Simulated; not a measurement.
# MgCd3F8: the cell at several levels of theory

Cell and atoms of MgCd3F8, fluorite host are relaxed in turn with PBE, r2SCAN and PBEsol. This is a trial cell built on a prototype, not taken from a measured structure, and it needn't be the compound's ground state.

The runs shown are made with an electronic-structure code. PAW datasets, plane waves, zero pressure. Computed, not measured; no magnetism was allowed, and the structure may never have been made.

## Step 1: The system as given

This is the cell as the run starts from it, not yet at rest; its lengths are not the crystal's.

Space group Cmmm (No. 65), orthorhombic; conventional cell a = 7.104 Å, b = 10.047 Å, c = 3.552 Å, 10.56 Å³ an atom. Mg has 8 F at 2.18 Å; F has 4 Cd at 2.18 Å; F has 2 Cd at 2.18 Å and 2 Mg at 2.18 Å; Cd has 8 F at 2.18 Å; F has 3 Cd at 2.18 Å and 1 Mg at 2.18 Å.

As a file:

```cif
data_structure
_symmetry_space_group_name_H-M 'P 1'
_symmetry_Int_Tables_number 1
_cell_length_a 6.1523
_cell_length_b 6.1523
_cell_length_c 3.5521
_cell_angle_alpha 90.000
_cell_angle_beta 90.000
_cell_angle_gamma 109.471
_cell_volume 126.76
loop_
_atom_site_label
_atom_site_type_symbol
_atom_site_fract_x
_atom_site_fract_y
_atom_site_fract_z
_atom_site_occupancy
Mg1 Mg 0.00000 0.00000 0.00000 1
F1 F 0.37500 0.62500 0.50000 1
F2 F 0.12500 0.87500 0.50000 1
Cd1 Cd 0.50000 0.00000 0.50000 1
F3 F 0.87500 0.62500 0.00000 1
F4 F 0.62500 0.87500 0.00000 1
Cd2 Cd 0.00000 0.50000 0.50000 1
F5 F 0.37500 0.12500 0.00000 1
F6 F 0.12500 0.37500 0.00000 1
Cd3 Cd 0.50000 0.50000 0.00000 1
F7 F 0.87500 0.12500 0.50000 1
F8 F 0.62500 0.37500 0.50000 1
```

## Step 2: Relaxation with PBE

Input file input.yaml:

```yaml
crystal:
  lattice:
    - [3.55205772, -5.02336821, 0.0]
    - [3.55205772, 5.02336821, 0.0]
    - [0.0, 0.0, 3.55205772]
  atoms:
    - { symbol: Mg, position: [0.0, 0.0, 0.0] }
    - { symbol: F, position: [0.375, 0.625, 0.5] }
    - { symbol: F, position: [0.125, 0.875, 0.5] }
    - { symbol: Cd, position: [0.5, 0.0, 0.5] }
    - { symbol: F, position: [0.875, 0.625, 0.0] }
    - { symbol: F, position: [0.625, 0.875, 0.0] }
    - { symbol: Cd, position: [0.0, 0.5, 0.5] }
    - { symbol: F, position: [0.375, 0.125, 0.0] }
    - { symbol: F, position: [0.125, 0.375, 0.0] }
    - { symbol: Cd, position: [0.5, 0.5, 0.0] }
    - { symbol: F, position: [0.875, 0.125, 0.5] }
    - { symbol: F, position: [0.625, 0.375, 0.5] }
kpoints:
  mp_grid: { grid: [4, 4, 6] }
hamiltonian:
  xc: pbe
scf:
  occupations: { method: fermi_dirac, width: 0.02 }
relax:
  f_tol: 0.005
  cell: {}
output:
  write_density: true
  write_potential: true
  elf: true
  volumetric_format: npy
```

Log:

```text
Engine: dft, x86_64-unknown-linux-gnu
Pseudopotentials: kind: paw
Pseudopotential: Mg, paw, valence charge 10, recommended cutoff 420 eV (normal), Mg.paw
Pseudopotential: F, paw, valence charge 7, recommended cutoff 420 eV (normal), F.paw
Pseudopotential: Cd, paw, valence charge 20, recommended cutoff 420 eV (normal), Cd.paw
Functional definition: PBE
  parameter kappa = 0.804
  parameter beta = 0.06672455060314922
  exchange = pbe_x(kappa = kappa, mu = beta*pi^2/3)
  correlation = pbe_c(beta = beta)
Crystal: 12 atoms, lattice volume = 126.761 Å³
Basis set: ecut = 420 eV, 2465 PW (Γ), exchange–correlation on 90×90×48 points (8 copies of the dense FFT grid, shifted against one another)
Bands: 76, of which v1, the nominal top of the filled ones, is band 63 counted from 1 (62 counted from 0)
Symmetry: 8 space group operations
Space group: Cmmm (ITA 65), of the structure as read, at distance tolerance 5.0e-5 Å
k-points: 28 of 96
Non-local potential: Mg, projectors of the file, l = 0: 3, l = 1: 2, l = 2: 1
Non-local potential: F, projectors of the file, l = 0: 2, l = 1: 2, l = 2: 1
Non-local potential: Cd, projectors of the file, l = 0: 3, l = 1: 2, l = 2: 2, l = 3: 1
PAW form: soft (Blöchl's): semilocal exchange-correlation on the pseudo side does not see the compensation charge
PAW one-centre angular grid: Mg, 110 points (default); XC on 64 Gauss nodes
PAW one-centre angular grid: F, 110 points (default); XC on 64 Gauss nodes
PAW one-centre angular grid: Cd, 590 points (default); XC on 64 Gauss nodes
Initial density: superposition of atomic densities (neutral atoms: chi_scale 0, normalization atom), corrected by the library's trained network
Initial wavefunctions: pseudopotential atomic-orbital guess
Functional: x = pbe(κ = 0.804, μ = 0.2195149727645171), c = pbe(β = 0.06672455060314922)
SCF iter   1: F=—  HF=-33158.411118 eV  |F-HF|=—  |Δ(HF+E_count)|=         —  Δρ=2.06e-3  dr2=3.07e-3  ethr=1.77e-3  ⟨swp⟩=6.2  Hψ=7774  notcnv=0  defer=1
preconditioner: auto → Resta (q_TF=auto, 2.726 Å⁻¹)  ε∞=4.2  [insulator: Δε(μ)=4.173 eV  Ē_g=17.947 eV  σ=0.020 eV  W_gap=1.00  n_scr=36 (ndim 8)  ℏωp=32.0 eV  f_vac=0.103  D(μ)=0.00/eV (n_scr^D=0)  ε∞_Penn≈4.2]
SCF iter   2: F=—  HF=-33158.410984 eV  |F-HF|=—  |Δ(HF+E_count)|=   1.34e-4  Δρ=6.68e-4  dr2=3.95e-4  ethr=2.44e-6  ⟨swp⟩=3.0  Hψ=4396  notcnv=0  defer=196
SCF iter   3: F=—  HF=-33158.412350 eV  |F-HF|=—  |Δ(HF+E_count)|=   1.37e-3  Δρ=3.01e-4  dr2=6.86e-5  ethr=3.14e-7  ⟨swp⟩=2.0  Hψ=3258  notcnv=0  defer=196
SCF iter   4: F=—  HF=-33158.413730 eV  |F-HF|=—  |Δ(HF+E_count)|=   1.38e-3  Δρ=8.29e-5  dr2=7.86e-6  ethr=5.44e-8  ⟨swp⟩=2.0  Hψ=3776  notcnv=0  defer=196
SCF iter   5: F=—  HF=-33158.413742 eV  |F-HF|=—  |Δ(HF+E_count)|=   1.12e-5  Δρ=3.23e-5  dr2=1.18e-6  ethr=6.24e-9  ⟨swp⟩=2.0  Hψ=3191  notcnv=0  defer=196
SCF iter   6: F=—  HF=-33158.413742 eV  |F-HF|=—  |Δ(HF+E_count)|=   7.47e-7  Δρ=1.86e-5  dr2=3.52e-7  ethr=9.39e-10  ⟨swp⟩=2.0  Hψ=3248  notcnv=0  defer=196
SCF iter   7: F=-33158.413742 eV  HF=-33158.413742 eV  |F-HF|=4.46e-8  |Δ(HF+E_count)|=   7.10e-8  Δρ=5.00e-6  dr2=2.78e-8  ethr=7.94e-11  ⟨swp⟩=6.0  Hψ=13235  notcnv=0
SCF 1 converged in 7 iterations: F = -33158.413742 eV  dr2 = 2.78e-8
relax step   1: F+E_penalty+E_count = -33158.41374238 eV  Δ(F+E_penalty+E_count) = +0.000e0 eV  max|allowed force component| = 1.814e0 eV/Å  Δτ_max = 0.0000 Å  P = +34.045 GPa  Ω = 126.761 Å³  (7 SCF iters, dr2 threshold 1.00e-7 eV, accepted)
[... from here on, the SCF cycles and remarks between the steps are left out ...]
relax step   2: F+E_penalty+E_count = -33160.91444899 eV  Δ(F+E_penalty+E_count) = -2.501e0 eV  max|allowed force component| = 2.856e-1 eV/Å  Δτ_max = 0.0974 Å  P = +4.465 GPa  Ω = 145.945 Å³  energy of the carried Pulay correction = -8.493e-2 eV  (8 SCF iters, dr2 threshold 1.20e-6 eV, accepted)
relax step   3: F+E_penalty+E_count = -33160.97465314 eV  Δ(F+E_penalty+E_count) = -6.020e-2 eV  max|allowed force component| = 9.121e-2 eV/Å  Δτ_max = 0.0212 Å  P = +0.812 GPa  Ω = 149.421 Å³  energy of the carried Pulay correction = -9.906e-2 eV  (7 SCF iters, dr2 threshold 1.20e-6 eV, accepted)
relax step   4: F+E_penalty+E_count = -33160.97863017 eV  Δ(F+E_penalty+E_count) = -3.977e-3 eV  max|allowed force component| = 6.496e-2 eV/Å  Δτ_max = 0.0159 Å  P = +0.023 GPa  Ω = 150.185 Å³  energy of the carried Pulay correction = -1.021e-1 eV  (6 SCF iters, dr2 threshold 1.20e-6 eV, accepted)
relax step   5: F+E_penalty+E_count = -33160.97887343 eV  Δ(F+E_penalty+E_count) = -2.433e-4 eV  max|allowed force component| = 1.248e-2 eV/Å  Δτ_max = 0.0093 Å  P = -0.079 GPa  Ω = 150.326 Å³  energy of the carried Pulay correction = -1.027e-1 eV  (5 SCF iters, dr2 threshold 2.64e-7 eV, accepted)
relax step   6: F+E_penalty+E_count = -33160.97934933 eV  Δ(F+E_penalty+E_count) = -4.759e-4 eV  max|allowed force component| = 7.495e-4 eV/Å  Δτ_max = 0.0018 Å  P = -0.004 GPa  Ω = 150.235 Å³  energy of the carried Pulay correction = -1.023e-1 eV  (5 SCF iters, dr2 threshold 2.98e-8 eV, accepted)
relax step   7: F+E_penalty+E_count = -33161.28646095 eV  Δ(F+E_penalty+E_count) = -3.071e-1 eV  max|allowed force component| = 6.800e-3 eV/Å  Δτ_max = 0.0000 Å  P = +3.286 GPa  Ω = 150.235 Å³  stress off target by 3.44e0 GPa  SCF on the basis re-selected at this cell (its energy is not comparable with the rows above)  (10 SCF iters)
relax step   8: F+E_penalty+E_count = -33161.31514084 eV  Δ(F+E_penalty+E_count) = -2.868e-2 eV  max|allowed force component| = 8.262e-3 eV/Å  Δτ_max = 0.0040 Å  P = +0.768 GPa  Ω = 153.830 Å³  energy of the carried Pulay correction = -1.689e-2 eV  (7 SCF iters, dr2 threshold 1.20e-6 eV, accepted)
relax step   9: F+E_penalty+E_count = -33161.31043113 eV  Δ(F+E_penalty+E_count) = +4.710e-3 eV  max|allowed force component| = 1.512e-2 eV/Å  Δτ_max = 0.0025 Å  P = -0.149 GPa  Ω = 155.264 Å³  energy of the carried Pulay correction = -2.464e-2 eV  (6 SCF iters, dr2 threshold 1.20e-6 eV, accepted)
relax step  10: F+E_penalty+E_count = -33161.31189995 eV  Δ(F+E_penalty+E_count) = -1.469e-3 eV  max|allowed force component| = 2.455e-3 eV/Å  Δτ_max = 0.0015 Å  P = -0.002 GPa  Ω = 155.034 Å³  energy of the carried Pulay correction = -2.336e-2 eV  (5 SCF iters, dr2 threshold 1.26e-7 eV, accepted)
relax step  11: F+E_penalty+E_count = -33161.33664501 eV  Δ(F+E_penalty+E_count) = -2.475e-2 eV  max|allowed force component| = 2.394e-3 eV/Å  Δτ_max = 0.0000 Å  P = +0.074 GPa  Ω = 155.034 Å³  stress off target by 1.70e-1 GPa  SCF on the basis re-selected at this cell (its energy is not comparable with the rows above)  (7 SCF iters)
relax step  12: F+E_penalty+E_count = -33161.33633960 eV  Δ(F+E_penalty+E_count) = +3.054e-4 eV  max|allowed force component| = 1.328e-3 eV/Å  Δτ_max = 0.0018 Å  P = +0.002 GPa  Ω = 155.165 Å³  energy of the carried Pulay correction = -5.580e-4 eV  (6 SCF iters, dr2 threshold 7.19e-8 eV, accepted)
relax step  13: F+E_penalty+E_count = -33161.33688852 eV  Δ(F+E_penalty+E_count) = -5.489e-4 eV  max|allowed force component| = 1.379e-3 eV/Å  Δτ_max = 0.0000 Å  P = +0.004 GPa  Ω = 155.165 Å³  stress off target by 4.71e-2 GPa  SCF on the basis re-selected at this cell (its energy is not comparable with the rows above)  (7 SCF iters)
basis re-selected at this cell: Δ(F+E_penalty+E_count) = -5.489e-4 eV, ΔP = +0.002 GPa vs the last step (what re-selecting the basis moved, of the pressure what is left beyond the Pulay correction that the steps carried, after the strain that the cell walked since its last selection, with what the two solves' SCF thresholds leave and, on support functions, any second-order correction that the steps lacked; it is no measure of the basis error at this ecutwfc). This SCF's stress stands 4.71e-2 GPa from its target on what of the cell is left free (relax.cell.stress_tol is 5.00e-2 GPa) and its largest allowed force component is 1.38e-3 eV/Å (relax.f_tol is 5.00e-3 eV/Å): within both
SCF converged after 7 iterations
Free energy (F): -33161.336889 eV
Harris-Foulkes:  -33161.336889 eV  (|F-HF|=1.46e-11)
Internal energy: -33161.336889 eV  (E = F + TS)
E sigma→0 (E₀):  -33161.336889 eV
Fermi energy:    7.086420 eV
--- Per-component energies (eV) ---
  E_band       = -1912.902524
  E_kinetic    = 3244.060859
  E_local      = -15654.745356  (includes V_loc(G=0)·N_el)
  E_nonlocal   = 793.505183
  E_hartree    = 6708.101768
  E_xc         = -1194.663426
  E_vxc        = -1516.448616  (∫ρ·V_xc dr)
  E_paw        = -14157.628400  (= ΣΔE_a)
  E_vpaw       = -2195.494999  (= ΣTr[D̂ρ^β])
  E_aug_tail   = 0.016579  (compensation charges beyond the density's cutoff)
  E_ewald      = -12899.984096
  E_smearing   = -0.000000  (= −TS)
  E_closure    = -0.000000  (closes the sum)
  Σ components = -33161.336889   (vs F -33161.336889, Δ=0.00e0)
--- Forces (eV/Å), atoms counted from 1 ---
  atom   1  Mg    -0.00000000     0.00000000     0.00000000
  atom   2  F     -0.00000000     0.00105281    -0.00000000
  atom   3  F      0.00000000     0.00020949     0.00000000
  atom   4  Cd    -0.00000000     0.00000000     0.00000000
  atom   5  F      0.00045293     0.00137876    -0.00000000
  atom   6  F      0.00045293    -0.00137876     0.00000000
  atom   7  Cd    -0.00000000    -0.00000000     0.00000000
  atom   8  F     -0.00045293     0.00137876    -0.00000000
  atom   9  F     -0.00045293    -0.00137876     0.00000000
  atom  10  Cd     0.00000000     0.00000000     0.00000000
  atom  11  F     -0.00000000    -0.00020949    -0.00000000
  atom  12  F      0.00000000    -0.00105281     0.00000000
  max |Σ_I F_I| component: 1.73e-18 eV/Å
--- Stress (GPa, compression-positive) ---
       -0.034117       0.000000       0.000000
        0.000000      -0.002008       0.000000
        0.000000       0.000000       0.047111
  P = ⅓ Tr σ = 0.0037 GPa (0.037 kbar)
--- Band table (eV; the first three rows and the last of 28) ---
  k-point 0: bands = ["-93.3698", "-93.1686", "-93.1685", "-66.8765", "-54.4883", "-54.4743", "-54.4614", "-54.2848", "-54.2846", "-54.2845", "-54.2836", "-54.2536", "-54.2530", "-33.6337", "-33.6313", "-33.6261", "-15.4956", "-15.1516", "-15.0138", "-14.7974", "-14.7518", "-14.7034", "-14.3796", "-14.0561", "-0.3136", "-0.3106", "-0.2090", "0.0712", "0.1577", "0.3200", "0.3370", "0.4796", "0.6490", "0.7334", "0.7695", "0.8114", "0.8890", "0.9381", "1.0003", "2.0558", "2.4076", "2.4110", "2.6480", "2.7544", "3.1519", "3.1522", "3.4207", "3.4522", "3.5402", "3.6877", "4.0781", "4.2291", "4.2343", "4.4804", "4.5166", "4.5970", "4.6153", "4.6733", "4.7326", "4.8318", "5.0633", "5.2561", "5.3160", "8.6406", "12.3266", "12.5714", "14.1000", "14.8884", "15.3831", "15.4074", "17.1404", "17.8668", "18.1907", "18.3617", "19.1719", "19.4274"]
[... 3 lines left out ...]
--- Relaxed structure (10 steps of the walk, 10 accepted, 3 SCFs on fresh bases) ---
  F+E_penalty+E_count = -33161.33688852 eV   max|allowed force component| = 1.379e-3 eV/Å   (the final SCF, on the basis selected at the relaxed cell)
  cell:  # Å, volume = 155.1653 Å³
    - [3.7547565100925757, -5.382158586352908, 0.0]
    - [3.7547565100925757, 5.382158586352908, 0.0]
    - [0.0, 0.0, 3.8390738476522706]
  atoms:
    - { symbol: Mg, position: [4.707829268868201e-19, -4.707829268868201e-19, 0.0] }
    - { symbol: F, position: [0.37520898688415194, 0.6247910131158478, 0.5] }
    - { symbol: F, position: [0.11648298650347971, 0.8835170134965202, 0.5] }
    - { symbol: Cd, position: [0.5, -2.7755575615628914e-17, 0.5] }
    - { symbol: F, position: [0.8857053301731544, 0.6453477758433633, 0.0] }
    - { symbol: F, position: [0.6453477758433633, 0.8857053301731544, 0.0] }
    - { symbol: Cd, position: [-2.7755575615628914e-17, 0.5, 0.5] }
    - { symbol: F, position: [0.35465222415663655, 0.11429466982684552, 0.0] }
    - { symbol: F, position: [0.11429466982684552, 0.35465222415663655, 0.0] }
    - { symbol: Cd, position: [0.49999999999999994, 0.49999999999999994, 0.0] }
    - { symbol: F, position: [0.8835170134965202, 0.11648298650347971, 0.5] }
    - { symbol: F, position: [0.6247910131158478, 0.37520898688415194, 0.5] }
```

Run time: 14 s. Hardware: 1 × NVIDIA H100 80GB HBM3 with 2 threads of AMD EPYC 7R13 (Zen 3), shared host; peak host memory 1.3 GiB.

Step by step:

| step | energy change (meV/atom) | largest force (eV/Å) | pressure (GPa) | volume (Å³/atom) |
| --- | --- | --- | --- | --- |
| 1 | 0.0 | 1.8139 | 34.05 | 10.563 |
| 2 | -208.4 | 0.2856 | 4.46 | 12.162 |
| 3 | -213.4 | 0.0912 | 0.81 | 12.452 |
| 4 | -213.7 | 0.0650 | 0.02 | 12.515 |
| 5 | -213.8 | 0.0125 | -0.08 | 12.527 |
| 6 | -213.8 | 0.0007 | 0.00 | 12.520 |
| 7 | -239.4 | 0.0068 | 3.29 | 12.520 |
| 8 | -241.8 | 0.0083 | 0.77 | 12.819 |
| 9 | -241.4 | 0.0151 | -0.15 | 12.939 |
| 10 | -241.5 | 0.0025 | 0.00 | 12.919 |
| 11 | -243.6 | 0.0024 | 0.07 | 12.919 |
| 12 | -243.5 | 0.0013 | 0.00 | 12.930 |
| 13 | -243.6 | 0.0014 | 0.00 | 12.930 |

Steps 7, 11 solve the same cell on a plane-wave basis chosen anew, so the energy can jump there without a move.

The table lists every geometry solved, with passes on a fresh basis, whose energies don't compare exactly with the rows above.

|  | before | after | change |
| --- | --- | --- | --- |
| a (Å) | 7.104 | 7.510 | +5.71 % |
| b (Å) | 10.047 | 10.764 | +7.14 % |
| c (Å) | 3.552 | 3.839 | +8.08 % |
| volume (Å³/atom) | 10.563 | 12.930 | +22.41 % |
| shortest distance (Å) | 2.175 | 2.185 | +0.45 % |
| space group | Cmmm | Cmmm | same |

Axes a, b and c in the maps are those of this run's conventional cell (a, b, c = 7.510, 10.764, 3.839 Å).

Density in a lattice plane of the grid's cell (edges 7.51 and 10.76 Å, at 0.000 of the third edge), which holds Mg and F and Cd.

Values in e/Å³, 12 rows by 8 columns:
```
 0.13  0.46  5.58  0.27  1.19  0.27  5.58  0.46
 0.02  0.30  3.21  0.12  0.02  0.12  3.21  0.30
 0.01  0.03  0.09  0.03  0.01  0.03  0.09  0.03
 0.02  0.12  3.21  0.30  0.02  0.30  3.21  0.12
 1.19  0.27  5.58  0.46  0.13  0.46  5.58  0.27
26.51  0.92  0.12  0.14 31.44  0.14  0.12  0.92
 1.19  0.27  5.58  0.46  0.13  0.46  5.58  0.27
 0.02  0.12  3.21  0.30  0.02  0.30  3.21  0.12
 0.01  0.03  0.09  0.03  0.01  0.03  0.09  0.03
 0.02  0.30  3.21  0.12  0.02  0.12  3.21  0.30
 0.13  0.46  5.58  0.27  1.19  0.27  5.58  0.46
31.44  0.14  0.12  0.92 26.51  0.92  0.12  0.14
```
Columns run along the first of these edges and rows up along the second, over one cell in 8 and 12 even steps from the bottom left corner. Atoms in the plane (fractional): Mg at (0.00, 0.00), Mg at (0.50, 0.50), F at (0.27, 0.38), F at (0.77, 0.88), F at (0.27, 0.62), F at (0.77, 0.12), F at (0.23, 0.88), F at (0.73, 0.38), F at (0.23, 0.12), F at (0.73, 0.62), Cd at (0.00, 0.50), Cd at (0.50, 0.00).

ELF in the same plane.

Ten even steps from ' ' (0.00) to '@' (0.91):
```
==::::####--..==**==..--####::::
    ##%%##%%::..::..::%%##%%##  
  ..##%%##%%--      --%%##%%##..
    ::****==          ==****::  
                                
      ==****::      ::****==    
    --%%##%%##..  ..##%%##%%--  
::..::%%##%%##      ##%%##%%::..
**==..--####::::==::::####--..==
@@**::        ==::==        ::**
**==..--####::::==::::####--..==
::..::%%##%%##      ##%%##%%::..
    --%%##%%##..  ..##%%##%%--  
      ==****::      ::****==    
                                
    ::****==          ==****::  
  ..##%%##%%--      --%%##%%##..
    ##%%##%%::..::..::%%##%%##  
==::::####--..==**==..--####::::
::==        ::**@@**::        ==
```
Columns run along the first of these edges and rows up along the second, over one cell in 16 and 20 even steps from the bottom left corner. Atoms in the plane (fractional): Mg at (0.00, 0.00), Mg at (0.50, 0.50), F at (0.27, 0.38), F at (0.77, 0.88), F at (0.27, 0.62), F at (0.77, 0.12), F at (0.23, 0.88), F at (0.73, 0.38), F at (0.23, 0.12), F at (0.73, 0.62), Cd at (0.00, 0.50), Cd at (0.50, 0.00).

Both are smooth fields of the valence electrons: close to the nuclei they are not physical.

The highest ELF values outside the cores: 0.83 in the shell around F, 0.6 Å from F.

(Part 1 of 3 ends here.)
